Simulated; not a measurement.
BeIn, a scan of the bond length

With the program's Python interface.

Notebook, run cell by cell (the value of a cell's last expression is shown):

```python
import dft
import numpy as np
```

```python
GEOMETRY = """
Be    0.00000    0.00000    0.00000
In    0.00000    0.00000    2.35000
"""
```

```python
bein = dft.Crystal.molecule()
for line in GEOMETRY.strip().splitlines():
    symbol, *xyz = line.split()
    bein = bein.atom(symbol, [float(v) for v in xyz])

symbols = [site.symbol for site in bein.cartesian_sites]
start = np.array([site.position_ang for site in bein.cartesian_sites])
axis = (start[1] - start[0]) / np.linalg.norm(start[1] - start[0])
moving = [1]
lengths, energies = [2.0, 2.16, 2.35, 2.59, 2.94, 3.53, 4.23, 5.17], []
for length in lengths:
    xyz = start.copy()
    xyz[moving] += (length - np.linalg.norm(start[1] - start[0])) * axis
    point = dft.Crystal.molecule()
    for symbol, xyz in zip(symbols, xyz):
        point = point.atom(symbol, xyz.tolist())
    setup = (
        point.calculation()
        .basis(gaussian="def2-SVP")
        .functional("b3lyp")
        .spin("collinear", total=1)
        .accuracy("medium")
    )
    summary = setup.run(threads=1).report
    energies.append(summary["free_energy_ev"])
    print(f"r = {length:6.3f} A  E = {energies[-1]:.5f} eV  <S^2> = {abs(summary['mean_field']['state']['spin_squared']):.3f}")
```

    r =  2.000 A  E = -5573.20736 eV  <S^2> = 0.754
    r =  2.160 A  E = -5573.90381 eV  <S^2> = 0.753
    r =  2.350 A  E = -5574.29768 eV  <S^2> = 0.752
    r =  2.590 A  E = -5574.42942 eV  <S^2> = 0.751
    r =  2.940 A  E = -5574.39251 eV  <S^2> = 0.772
    r =  3.530 A  E = -5574.18744 eV  <S^2> = 0.773
    r =  4.230 A  E = -5574.00945 eV  <S^2> = 0.764
    r =  5.170 A  E = -5573.92154 eV  <S^2> = 0.753

```python
print("energy above the lowest point (eV):", [round(e - min(energies), 3) for e in energies])
```

    energy above the lowest point (eV): [1.222, 0.526, 0.132, 0.0, 0.037, 0.242, 0.42, 0.508]

The lowest point is at 2.590 Å. At the shortest distance (2.00 Å) the energy is 1.22 eV higher, at the longest (5.17 Å) 0.51 eV.

What to keep in mind:
- These settings explore the input space; basis and method may be short of convergence.
- The basis set is modest, and single-reference methods fail as a bond breaks.
- def2 sets replace the cores of elements past krypton by effective core potentials.
- The species is open-shell (spin multiplicity 2).
- b3lyp holds the VWN-RPA fit, as in Gaussian; the form of ORCA and Turbomole is b3lyp5.
- Spin-orbit coupling of the heavy open-shell atom is left out.
- The spin state was assumed, and another may lie lower.
- The whole script took 18 s on 1 thread of Intel(R) Xeon(R) 6975P-C (Granite Rapids) (shared host), peak memory 0.18 GiB.

(Lines on the test bed's own set-up are left out of the output.)
